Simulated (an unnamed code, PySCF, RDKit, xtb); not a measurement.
# Which structure has the formula C4H9I?, part 2 of 2

Only the formula C4H9I is given. Aim: find the structure of lowest free energy at 400 K, then its properties.

xtb, the unnamed code and PySCF; isolated molecules. The steps go on from the part before.

### Step 10. c156a at MP2/def2-TZVPP

Contents of input.yaml:

```yaml
crystal:
  periodic: [false, false, false]
  atoms:
    - {symbol: C, position_ang: [-1.011454, -0.039175, 0.272662]}
    - {symbol: C, position_ang: [-0.179642, -0.117396, -0.994562]}
    - {symbol: C, position_ang: [0.898540, 0.950425, -1.029042]}
    - {symbol: C, position_ang: [-1.045300, -0.086055, -2.240983]}
    - {symbol: I, position_ang: [0.854575, -2.083512, -0.971885]}
    - {symbol: H, position_ang: [-0.386308, -0.102067, 1.174461]}
    - {symbol: H, position_ang: [-1.765592, -0.837630, 0.314476]}
    - {symbol: H, position_ang: [-1.539084, 0.930996, 0.289080]}
    - {symbol: H, position_ang: [1.525113, 0.867356, -1.928212]}
    - {symbol: H, position_ang: [1.549164, 0.900748, -0.144605]}
    - {symbol: H, position_ang: [0.412644, 1.942223, -1.041072]}
    - {symbol: H, position_ang: [-1.800048, -0.884989, -2.232665]}
    - {symbol: H, position_ang: [-1.573494, 0.883190, -2.279467]}
    - {symbol: H, position_ang: [-0.444656, -0.183025, -3.156309]}
basis:
  gaussian:
    orbitals: def2-TZVPP
correlation:
  method: mp2
  frozen_orbitals: {H: 0, C: 1, I: 4}
```

The run is started by

```bash
$ dft run input.yaml --threads 2 --pin off --max-ram 4350MiB --events-out events.jsonl --progress --plain --runs-dir runs
```

Standard output:

```text
Warning: RAYON_NUM_THREADS=2 ignored (pool sized by the plan → 2); use --threads N
Functional definition: HF
  name "HF"
  exchange = exact_x
  correlation = 0
1921 factors; integrals over basis functions are off by at most 1.1e-3 eV
mean field evaluation 1: about -12334.7985 eV, gradient 3.5e1 eV
mean field evaluation 2: about -12334.9812 eV, gradient 3.5e1 eV
mean field evaluation 4: about -12338.5440 eV, gradient 4.7e0 eV
mean field evaluation 8: about -12338.6111 eV, gradient 2.4e-1 eV
mean field -12338.61132402 eV, -453.4356027466 hartree, gradient 2.7e-6 eV, S^2 0.000000; 0 other end points of the search recorded, 0 dependent functions left out
8 core orbitals not correlated: weight in the atoms' cores, before any rotation towards them, 1.000 or more for the frozen orbitals, at most 0.000 for the correlated occupied ones
reference -12338.61132402 eV, -453.4356027466 hartree; 21, 21 occupied and 271, 271 virtual orbitals, 1921 factors
second order -33.06301719 eV of doubles, -0.00000000 eV of singles
Total energy: -12371.67434121 eV, -454.6506462176 hartree
```

Run time: 16 s. Hardware: 2 threads of Arm Neoverse V1, shared host; peak memory 1 GiB.

### Step 11. c089b at CCSD(T)/def2-SVP

Contents of input.yaml:

```yaml
crystal:
  periodic: [false, false, false]
  atoms:
    - {symbol: C, position_ang: [1.150385, -2.251340, -2.679513]}
    - {symbol: C, position_ang: [0.190554, -1.307368, -1.978965]}
    - {symbol: C, position_ang: [-0.722061, -1.942275, -0.946514]}
    - {symbol: C, position_ang: [-1.762021, -0.993594, -0.393246]}
    - {symbol: I, position_ang: [0.444332, -2.766308, 0.720998]}
    - {symbol: H, position_ang: [1.866422, -2.691784, -1.969376]}
    - {symbol: H, position_ang: [1.724734, -1.722231, -3.454119]}
    - {symbol: H, position_ang: [0.611722, -3.079096, -3.167793]}
    - {symbol: H, position_ang: [0.739132, -0.472226, -1.511110]}
    - {symbol: H, position_ang: [-0.480189, -0.845486, -2.728200]}
    - {symbol: H, position_ang: [-1.196640, -2.845358, -1.358385]}
    - {symbol: H, position_ang: [-2.396383, -0.631289, -1.220474]}
    - {symbol: H, position_ang: [-2.410941, -1.481082, 0.346886]}
    - {symbol: H, position_ang: [-1.292256, -0.119354, 0.081914]}
basis:
  gaussian:
    orbitals: def2-SVP
correlation:
  method: ccsd_t
  frozen_orbitals: {H: 0, C: 1, I: 4}
```

The run is started by

```bash
$ dft run input.yaml --threads 2 --pin off --max-ram 4350MiB --events-out events.jsonl --progress --plain --runs-dir runs
```

Standard output, cut to the lines that bear on the results:

```text
Warning: RAYON_NUM_THREADS=2 ignored (pool sized by the plan → 2); use --threads N
Functional definition: HF
  name "HF"
[...]
1390 factors; integrals over basis functions are off by at most 1.1e-3 eV
[...]
mean field -12333.69495284 eV, -453.2549294382 hartree, gradient 1.7e-6 eV, S^2 0.000000; 0 other end points of the search recorded, 0 dependent functions left out
8 core orbitals not correlated: weight in the atoms' cores, before any rotation towards them, 1.000 or more for the frozen orbitals, at most 0.000 for the correlated occupied ones
reference -12333.69495284 eV, -453.2549294382 hartree; 21, 21 occupied and 98, 98 virtual orbitals, 1390 factors
second order -19.18488851 eV of doubles, -0.00000000 eV of singles
cycle   1  -20.22477711 eV  change    -1.0e0 eV  update   9.2e-2
[...]
cycle   8  -20.83157436 eV  change   -4.6e-6 eV  update   3.1e-5
perturbative correction -0.63060540 eV, -0.0231743209 hartree
Total energy: -12355.15713260 eV, -454.0436499967 hartree
```

Run time: 44 s. Hardware: 2 threads of Arm Neoverse V1, shared host; peak memory 0.96 GiB.

### Step 12. Putting it together

Energies in kcal/mol from c156a; G adds the thermal terms to the CCSD(T)/def2-SVP + MP2/def2-TZVPP - MP2/def2-SVP energy. The columns left of the relaxed level are at the tight-binding geometries.

| label | SMILES | spin | GFN2-xTB | HF/STO-3G | r2SCAN-D4/def2-SVP | PBE0-D3(BJ)/def2-SVP | HF/def2-SVP | MP2/def2-SVP | CCSD(T)/def2-SVP + MP2/def2-TZVPP - MP2/def2-SVP | G | share at equilibrium | T1 |
| --- | --- | --- | --- | --- | --- | --- | --- | --- | --- | --- | --- | --- |
| c156a | CC(C)(C)I | singlet | 0.0 | 0.0 | 0.0 | 0.0 | 0.0 | 0.0 | 0.0 | 0.0 | 66.2 % | 0.008 |
| c089b | CC[C@H](C)I | singlet | 2.2 | -0.8 | 2.4 | 1.5 | 0.9 | 3.2 | 2.5 | 1.0 | 19.6 % | 0.008 |
| c089a | CC[C@H](C)I | singlet | 2.7 | -0.2 | 3.0 | 2.3 | 1.3 | 3.6 | 3.1 | 1.6 | 9.1 % | 0.007 |
| c045b | CC(C)CI | singlet | 2.0 | -1.4 | 3.3 | 2.1 | 1.7 | 3.7 | 2.9 | 2.0 | 5.1 % | 0.007 |

Lowest found: c156a, `CC(C)(C)I`, a singlet of point group C3v. Bond lengths: C1–C2 1.518 Å, C2–C3 1.518 Å, C2–C4 1.518 Å, C2–I5 2.222 Å, C1–H6 1.099 Å, C1–H7 1.099 Å, C1–H8 1.104 Å, C3–H9 1.099 Å, C3–H10 1.099 Å, C3–H11 1.104 Å, C4–H12 1.099 Å, C4–H13 1.104 Å, C4–H14 1.099 Å. Some angles: C1–C2–C3 111.8°, C1–C2–C4 111.8°, C1–C2–I5 107.0°, C3–C2–C4 111.8°, C3–C2–I5 107.0°, C4–C2–I5 107.0°, C2–C1–H6 111.7°, C2–C1–H7 111.7°, C2–C1–H8 108.6°, C2–C3–H9 111.7°.

```xyz
14

C    -1.0115   -0.0392    0.2727
C    -0.1796   -0.1174   -0.9946
C     0.8985    0.9504   -1.0290
C    -1.0453   -0.0861   -2.2410
I     0.8546   -2.0835   -0.9719
H    -0.3863   -0.1021    1.1745
H    -1.7656   -0.8376    0.3145
H    -1.5391    0.9310    0.2891
H     1.5251    0.8674   -1.9282
H     1.5492    0.9007   -0.1446
H     0.4126    1.9422   -1.0411
H    -1.8000   -0.8850   -2.2327
H    -1.5735    0.8832   -2.2795
H    -0.4447   -0.1830   -3.1563
```

### Step 13. Density, orbitals and dipole (PBE0/def2-SVPD)

Contents of input.yaml:

```yaml
crystal:
  periodic: [false, false, false]
  atoms:
    - symbol: C
      position_ang: [-1.011454, -0.039175, 0.272662]
    - symbol: C
      position_ang: [-0.179642, -0.117396, -0.994562]
    - symbol: C
      position_ang: [0.898540, 0.950425, -1.029042]
    - symbol: C
      position_ang: [-1.045300, -0.086055, -2.240983]
    - symbol: I
      position_ang: [0.854575, -2.083512, -0.971885]
    - symbol: H
      position_ang: [-0.386308, -0.102067, 1.174461]
    - symbol: H
      position_ang: [-1.765592, -0.837630, 0.314476]
    - symbol: H
      position_ang: [-1.539084, 0.930996, 0.289080]
    - symbol: H
      position_ang: [1.525113, 0.867356, -1.928212]
    - symbol: H
      position_ang: [1.549164, 0.900748, -0.144605]
    - symbol: H
      position_ang: [0.412644, 1.942223, -1.041072]
    - symbol: H
      position_ang: [-1.800048, -0.884989, -2.232665]
    - symbol: H
      position_ang: [-1.573494, 0.883190, -2.279467]
    - symbol: H
      position_ang: [-0.444656, -0.183025, -3.156309]
basis:
  gaussian: {orbitals: def2-SVPD}
hamiltonian: {xc: pbe0}
output: {forces: true, orbitals: {seedname: orbitals}}
```

The run is started by

```bash
$ dft run input.yaml --threads 2 --pin off --max-ram 4350MiB --events-out events.jsonl --progress --plain --runs-dir runs
```

Standard output, cut to the lines that bear on the results:

```text
Warning: RAYON_NUM_THREADS=2 ignored (pool sized by the plan → 2); use --threads N
Functional definition: PBE0
  name "PBE0"
[...]
1961 factors; integrals over basis functions are off by at most 9.8e-4 eV
[...]
mean field -12388.46752532 eV, -455.2677843505 hartree, gradient 2.6e-5 eV, S^2 0.000000; 0 other end points of the search recorded, 0 dependent functions left out
[...]
reference -12388.46757480 eV, -455.2677861690 hartree; 29, 29 occupied and 158, 158 virtual orbitals, 1961 factors
Total energy: -12388.46757480 eV, -455.2677861690 hartree
Atom 0 at    -1.011454    -0.039175     0.272662 Å, force    -0.035588    -0.019324     0.073569 eV/Å
Atom 1 at    -0.179642    -0.117396    -0.994562 Å, force    -0.015707     0.029776    -0.000382 eV/Å
Atom 2 at     0.898540     0.950425    -1.029042 Å, force     0.074864     0.038005    -0.001864 eV/Å
Atom 3 at    -1.045300    -0.086055    -2.240983 Å, force    -0.037599    -0.021797    -0.071826 eV/Å
Atom 4 at     0.854575    -2.083512    -0.971885 Å, force     0.015108    -0.028739     0.000364 eV/Å
Atom 5 at    -0.386308    -0.102067     1.174461 Å, force    -0.032385     0.004445    -0.050250 eV/Å
Atom 6 at    -1.765592    -0.837630     0.314476 Å, force     0.040913     0.043549    -0.004487 eV/Å
Atom 7 at    -1.539084     0.930996     0.289080 Å, force     0.018011    -0.033721     0.000028 eV/Å
Atom 8 at     1.525113     0.867356    -1.928212 Å, force    -0.035824     0.003748     0.047893 eV/Å
Atom 9 at     1.549164     0.900748    -0.144605 Å, force    -0.037226     0.001953    -0.046938 eV/Å
Atom 10 at     0.412644     1.942223    -1.041072 Å, force     0.017398    -0.034040     0.000440 eV/Å
Atom 11 at    -1.800048    -0.884989    -2.232665 Å, force     0.041072     0.043621     0.001813 eV/Å
Atom 12 at    -1.573494     0.883190    -2.279467 Å, force     0.017989    -0.033753     0.000780 eV/Å
Atom 13 at    -0.444656    -0.183025    -3.156309 Å, force    -0.031028     0.006277     0.050860 eV/Å
Dipole moment:    -0.237398     0.451327    -0.005225 e Å
```

It took 11 s on 2 threads of Arm Neoverse V1, shared host; peak memory 0.64 GiB.

### Step 14. Frequencies after a tight-binding relaxation (GFN2-xTB)

Contents of start.xyz:

```xyz
14
c156a
C     -1.011454    -0.039175     0.272662
C     -0.179642    -0.117396    -0.994562
C      0.898540     0.950425    -1.029042
C     -1.045300    -0.086055    -2.240983
I      0.854575    -2.083512    -0.971885
H     -0.386308    -0.102067     1.174461
H     -1.765592    -0.837630     0.314476
H     -1.539084     0.930996     0.289080
H      1.525113     0.867356    -1.928212
H      1.549164     0.900748    -0.144605
H      0.412644     1.942223    -1.041072
H     -1.800048    -0.884989    -2.232665
H     -1.573494     0.883190    -2.279467
H     -0.444656    -0.183025    -3.156309
```

The run is started by

```bash
$ xtb start.xyz --gfn 2 --ohess tight
```

Standard output, cut to the lines that bear on the results:

```text
* xtb version 6.7.1
[...]
          :  # basis functions                  35          :
[...]
          :  # electrons                        32          :
[...]
          :  Hamiltonian                  GFN2-xTB          :
[...]
          :  net charge                          0          :
          :  unpaired electrons                  0          :
[...]
   *** convergence criteria satisfied after 11 iterations ***
[...]
   *** GEOMETRY OPTIMIZATION CONVERGED AFTER 5 ITERATIONS ***
[...]
   *** convergence criteria satisfied after 3 iterations ***
[...]
         ::                     SUMMARY                     ::
         :::::::::::::::::::::::::::::::::::::::::::::::::::::
         :: total energy             -16.974357603578 Eh    ::
         :: gradient norm              0.000191142833 Eh/a0 ::
         :: HOMO-LUMO gap              4.354267502474 eV    ::
         ::.................................................::
         :: SCC energy               -17.175511633459 Eh    ::
         :: -> isotropic ES            0.006524496304 Eh    ::
         :: -> anisotropic ES          0.003092156786 Eh    ::
         :: -> anisotropic XC          0.007003809753 Eh    ::
         :: -> dispersion             -0.009575121230 Eh    ::
         :: repulsion energy           0.201154029881 Eh    ::
         :: add. restraining           0.000000000000 Eh    ::
         :: total charge               0.000000000000 e     ::
         :::::::::::::::::::::::::::::::::::::::::::::::::::::
[...]
        16        2.0000           -0.3975708             -10.8185 (HOMO)
        17                         -0.2375546              -6.4642 (LUMO)
[...]
molecular dipole:
                 x           y           z       tot (Debye)
 q only:       -0.427       0.812      -0.009
   full:       -0.803       1.526      -0.017       4.383
molecular quadrupole (traceless):
[...]
          | TOTAL ENERGY              -16.974357603580 Eh   |
          | TOTAL ENTHALPY            -16.846413456515 Eh   |
          | TOTAL FREE ENERGY         -16.884773707956 Eh   |
          | GRADIENT NORM               0.000191093394 Eh/α |
[...]
```

### Step 15. Electronic excitations (TD-CAM-B3LYP/def2-SVPD)

An in-house driver calls PySCF's response routines at TD-CAM-B3LYP/def2-SVPD; it has no typed input.

Standard output:

```text
coarse grid: 51000 points
cycle   1  E = -453.4230279883  dE = -2.964e+01  |g| = 3.110e+00  |ddm| = 5.104e+01
cycle   2  E = -449.4823298021  dE =  3.941e+00  |g| = 3.344e+00  |ddm| = 1.005e+02
cycle   3  E = -454.7076371437  dE = -5.225e+00  |g| = 1.242e+00  |ddm| = 9.657e+01
cycle   4  E = -455.3108412332  dE = -6.032e-01  |g| = 3.142e-01  |ddm| = 2.775e+00
cycle   5  E = -455.3420351108  dE = -3.119e-02  |g| = 1.688e-01  |ddm| = 1.159e+00
cycle   6  E = -455.3493513507  dE = -7.316e-03  |g| = 4.561e-02  |ddm| = 5.260e-01
cycle   7  E = -455.3498725725  dE = -5.212e-04  |g| = 1.697e-02  |ddm| = 1.252e-01
cycle   8  E = -455.3499574803  dE = -8.491e-05  |g| = 4.663e-03  |ddm| = 6.870e-02
cycle   9  E = -455.3499648055  dE = -7.325e-06  |g| = 8.440e-04  |ddm| = 1.876e-02
final grid: 107224 points
cycle  10  E = -455.3499351937  dE = -2.871e-07  |g| = 6.386e-04  |ddm| = 7.410e-03
cycle  11  E = -455.3499351791  dE =  1.454e-08  |g| = 7.540e-04  |ddm| = 4.443e-03
cycle  12  E = -455.3499353319  dE = -1.528e-07  |g| = 8.558e-05  |ddm| = 1.651e-03
cycle  13  E = -455.3499353344  dE = -2.503e-09  |g| = 3.442e-05  |ddm| = 2.813e-04
cycle  14  E = -455.3499353350  dE = -5.640e-10  |g| = 1.138e-05  |ddm| = 1.520e-04
converged SCF energy = -455.3499353350

Static polarisability (au): isotropic 87.249, principal 78.171 78.171 105.406

Singlet excitations
state   eV       nm        f      main configurations
  1   4.6551    266.3   0.00002   H->L 0.97
  2   4.6551    266.3   0.00002   H-1->L 0.97
  3   6.7487    183.7   0.10624   H->L+1 0.71, H->L+2 0.14, H-1->L+1 0.09
  4   6.7487    183.7   0.10624   H-1->L+1 0.71, H-1->L+2 0.14, H->L+1 0.09
  5   7.0794    175.1   0.47655   H-2->L 0.78
  6   7.4902    165.5   0.00072   H->L+4 0.36, H-1->L+3 0.36, H->L+3 0.13
  7   7.4903    165.5   0.00072   H->L+3 0.36, H-1->L+4 0.36, H-1->L+3 0.13
  8   7.5417    164.4   0.00000   H-1->L+4 0.47, H->L+3 0.47

Triplet excitations (Tamm-Dancoff, eV): 4.0970 4.0970 5.1354
```

The roots found:

```
excited state  energy (eV)  strength
            1        4.655    0.0000
            2        4.655    0.0000
            3        6.749    0.1062
            4        6.749    0.1062
            5        7.079    0.4765
            6        7.490    0.0007
            7        7.490    0.0007
            8        7.542    0.0000
```

### Step 16. The cation at the same geometry (PBE0/def2-SVPD)

Contents of input.yaml:

```yaml
crystal:
  periodic: [false, false, false]
  atoms:
    - {symbol: C, position_ang: [-1.011454, -0.039175, 0.272662]}
    - {symbol: C, position_ang: [-0.179642, -0.117396, -0.994562]}
    - {symbol: C, position_ang: [0.898540, 0.950425, -1.029042]}
    - {symbol: C, position_ang: [-1.045300, -0.086055, -2.240983]}
    - {symbol: I, position_ang: [0.854575, -2.083512, -0.971885]}
    - {symbol: H, position_ang: [-0.386308, -0.102067, 1.174461]}
    - {symbol: H, position_ang: [-1.765592, -0.837630, 0.314476]}
    - {symbol: H, position_ang: [-1.539084, 0.930996, 0.289080]}
    - {symbol: H, position_ang: [1.525113, 0.867356, -1.928212]}
    - {symbol: H, position_ang: [1.549164, 0.900748, -0.144605]}
    - {symbol: H, position_ang: [0.412644, 1.942223, -1.041072]}
    - {symbol: H, position_ang: [-1.800048, -0.884989, -2.232665]}
    - {symbol: H, position_ang: [-1.573494, 0.883190, -2.279467]}
    - {symbol: H, position_ang: [-0.444656, -0.183025, -3.156309]}
basis:
  gaussian:
    orbitals: def2-SVPD
total_charge: 1
magnetization:
  spin_polarized: true
  initial_magnetization: 1
hamiltonian:
  xc: pbe0
```

The run is started by

```bash
$ dft run input.yaml --threads 2 --pin off --max-ram 4350MiB --events-out events.jsonl --progress --plain --runs-dir runs
```

Standard output, cut to the lines that bear on the results:

```text
Warning: RAYON_NUM_THREADS=2 ignored (pool sized by the plan → 2); use --threads N
Functional definition: PBE0
  name "PBE0"
[...]
1701 factors; their error is unknown
[...]
mean field -12379.25654387 eV, -454.9292870257 hartree, gradient 3.1e-6 eV, S^2 0.753430; 8 other end points of the search recorded, 0 dependent functions left out
reference -12379.25658033 eV, -454.9292883655 hartree; 29, 28 occupied and 158, 159 virtual orbitals, 1701 factors
Total energy: -12379.25658033 eV, -454.9292883655 hartree
```

Wall time 5 min (2 threads of Arm Neoverse V1, shared host); peak memory 1 GiB.

Difference from the parent: 9.21 eV.

### Step 17. The anion at the same geometry (PBE0/def2-SVPD)

Edit input.yaml of step 16 so:

```diff
@@ -20,3 +20,3 @@
     orbitals: def2-SVPD
-total_charge: 1
+total_charge: -1
 magnetization:
@@ -26 +26,3 @@
   xc: pbe0
+scf:
+  lower_state_search: "off"
```

The run is started by

```bash
$ dft run input.yaml --threads 2 --pin off --max-ram 4350MiB --events-out events.jsonl --progress --plain --runs-dir runs
```

Standard output, cut to the lines that bear on the results:

```text
Warning: RAYON_NUM_THREADS=2 ignored (pool sized by the plan → 2); use --threads N
Functional definition: PBE0
  name "PBE0"
[...]
1701 factors; their error is unknown
[...]
mean field -12387.95665743 eV, -455.2490103019 hartree, gradient 4.6e-6 eV, S^2 0.754580; 0 other end points of the search recorded, 0 dependent functions left out
reference -12387.95671120 eV, -455.2490122780 hartree; 30, 29 occupied and 157, 158 virtual orbitals, 1701 factors
Total energy: -12387.95671120 eV, -455.2490122780 hartree
Checks for a lower state left out: stability, starts, cluster_reference, orbital_swaps, neighbouring_geometries, increment
```

It took 9.6 s on 2 threads of Arm Neoverse V1, shared host; peak memory 0.61 GiB.

Parent less the species with the added electron: -0.51 eV. The extra electron isn't bound at this geometry, so the number measures the basis, not the molecule.

### Step 18. The triplet at the same geometry (PBE0/def2-SVPD)

Edit input.yaml of step 17 so:

```diff
@@ -20,9 +20,6 @@
     orbitals: def2-SVPD
-total_charge: -1
 magnetization:
   spin_polarized: true
-  initial_magnetization: 1
+  initial_magnetization: 2
 hamiltonian:
-  xc: pbe0
-scf:
-  lower_state_search: "off"
+  xc: {name: PBE0}
```

The run is started by

```bash
$ dft run input.yaml --threads 2 --pin off --max-ram 4350MiB --events-out events.jsonl --progress --plain --runs-dir runs
```

Standard output:

```text
Warning: RAYON_NUM_THREADS=2 ignored (pool sized by the plan → 2); use --threads N
Functional definition: PBE0
  name "PBE0"
  parameter a = 0.25
  parameter kappa = 0.804
  parameter beta = 0.06672455060314922
  exchange = (1 - a)*pbe_x(kappa = kappa, mu = beta*pi^2/3) + a*exact_x
  correlation = pbe_c(beta = beta)
1701 factors; their error is unknown
mean field evaluation 1: about -12373.5384 eV, gradient 4.5e1 eV
mean field evaluation 2: about -12336.1193 eV, gradient 8.6e1 eV
mean field evaluation 4: about -12384.0686 eV, gradient 4.3e0 eV
mean field evaluation 8: about -12384.1934 eV, gradient 1.8e-1 eV
mean field evaluation 16: about -12384.2819 eV, gradient 1.1e-3 eV
mean field evaluation 32: about -12384.2819 eV, gradient 7.5e-5 eV
mean field evaluation 64: about -12384.2821 eV, gradient 4.7e-2 eV
mean field evaluation 96: about -12384.2819 eV, gradient 9.7e-4 eV
```

Run time: 5 min. Hardware: 2 threads of Arm Neoverse V1, shared host.

The run was cut off at its time limit.

### Step 19. What came out

This closing draws on all 2 parts.

| quantity | value |
| --- | --- |
| lowest structure found | CC(C)(C)I, singlet, C3v |
| next finalist | CC[C@H](C)I, singlet, 1.0 kcal/mol higher in G |
| share at equilibrium, among the finalists | 66.2 % |
| funnel | 12 starts, 12 minima at GFN2-xTB, 10 screening runs, 6 relaxed, 4 ranked |
| harmonic wavenumbers, lowest and highest (PBE0-D3(BJ)/def2-SVP) | 252 and 3177 cm⁻¹ |
| rotational constants, same geometry | 0.1515, 0.05157 cm⁻¹ |
| dipole moment (PBE0/def2-SVPD) | 2.45 D |
| HOMO energy (PBE0/def2-SVPD) | -7.08 eV |
| LUMO energy (PBE0/def2-SVPD) | -1.00 eV |
| HOMO–LUMO gap (PBE0/def2-SVPD) | 6.07 eV |
| lowest excitation (TD-CAM-B3LYP/def2-SVPD) | 4.66 eV (f = 0.000) |
| lowest triplet excitation, same level, Tamm-Dancoff | 4.10 eV |
| vertical ionisation energy | 9.21 eV |
| vertical electron affinity | -0.51 eV (unbound: the value depends on the basis) |

What this shows: The lowest structure found is `CC(C)(C)I`. Its margin of 1.0 kcal/mol is inside the likely error of CCSD(T)/def2-SVP + MP2/def2-TZVPP - MP2/def2-SVP with harmonic terms (about 1.5 kcal/mol), so the order of the first two is not settled. GFN2-xTB, r2SCAN-D4/def2-SVP, PBE0-D3(BJ)/def2-SVP, HF/def2-SVP and MP2/def2-SVP already put its bonding pattern lowest among the structures in one piece; HF/STO-3G favours the singlet CCCCI (c532a, not a finalist). Spin-orbit coupling, which matters for elements this heavy, is left out. 3 minima inside the window were never screened. The search is not exhaustive (a finite list of starts, one conformer a finalist), so a lower isomer can't be ruled out. Patterns outside the rules of the enumeration were met only by chance. The lowest isomer need not be the one that is made and kept in a bottle, which depends on barriers.
